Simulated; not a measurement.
# Cu10CO: the cost of one run

Method: DFT PBE+D3(BJ), scalar-relativistic, plane waves, PAW.

3 further runs of the same task are left out: 3 set aside as unsound or not needed. Runs told in other sessions of the task aren't counted.

### Step 1. Starting point

Symmetry: Fm-3m, No. 225, cubic system. The conventional cell has a = 3.562 Å, b = 3.562 Å, c = 3.562 Å, α = 90.00°, β = 90.00°, γ = 90.00°. Cu (site symmetry m-3m) is surrounded by 12 Cu at 2.52 Å.

As a file:

```
Cu
1.0
     0.00000    1.78114    1.78114
     1.78114    0.00000    1.78114
     1.78114    1.78114    0.00000
Cu
1
Direct
  0.00000 0.00000 0.00000
```

It is the result of an earlier relaxation at this level (volume 11.30 Å³/atom; gap on the mesh: none (metal)).

### Step 4. The grid

Atoms count from 1 in the order of the input.

CO (O end down) is moved over the surface cell at a fixed height above a rigid substrate; the origin of the map has the adsorbate above Cu9; the height is held at 2.70 Å.

- position of O11 along the first surface vector, from above Cu9: 6 values from 0.000 to 0.833, periodic
- position of O11 along the second surface vector, from above Cu9: 8 values from 0.000 to 0.875, periodic

Nothing else is relaxed. Points are written as (first, second).

The two vectors of the plane (Å): (2.519, 0.000, 0.000); (0.000, 3.562, 0.000).

(The set-up runs are not shown.)

### Step 5. The run at (0/6, 0/8) of the map's two axes

The input, input.yaml:

```yaml
crystal:
  lattice:
    - [5.0378287988, 0.0, 0.0]
    - [0.0, 3.5622829061, 0.0]
    - [0.0, 0.0, 23.7695828997]
  atoms:
    - { symbol: Cu, position: [0.25, 0.5, 0.1682822966] }
    - { symbol: Cu, position: [0.75, 0.5, 0.1682822966] }
    - { symbol: Cu, position: [0.0, 0.0, 0.2212683841] }
    - { symbol: Cu, position: [0.5, 0.0, 0.2212683841] }
    - { symbol: Cu, position: [0.25, 0.5, 0.2745893242] }
    - { symbol: Cu, position: [0.75, 0.5, 0.2745893242] }
    - { symbol: Cu, position: [0.0, 0.0, 0.3296597603] }
    - { symbol: Cu, position: [0.5, 0.0, 0.3296597603] }
    - { symbol: Cu, position: [0.25, 0.5, 0.3794590312] }
    - { symbol: Cu, position: [0.75, 0.5, 0.3794590312] }
    - { symbol: O, position: [0.25, 0.5, 0.4930495814] }
    - { symbol: C, position: [0.25, 0.5, 0.5414307417] }
basis:
  ecutwfc: 420
kpoints:
  mp_grid: { grid: [5, 8, 1] }
hamiltonian:
  xc: pbe
  pseudopotentials: { kind: paw, paw: { folder: soft_1 } }
  dispersion: d3bj
scf:
  occupations: { method: gaussian, width: 0.1 }
output:
  forces: true
  eigenvalues: true
efield:
  axis: 3
  dipole_correction: true
  ramp_width: 0.04
```

The run is started by

```sh
dft run input.yaml --threads 4 --pin off --max-ram 12288MiB --backend cpu --events-out ev --progress --plain --runs-dir out
```

Q: Estimate wall time and peak memory on 4 threads of Arm Neoverse V2, shared host.

About 26 s, with a peak of 1.5 GiB.
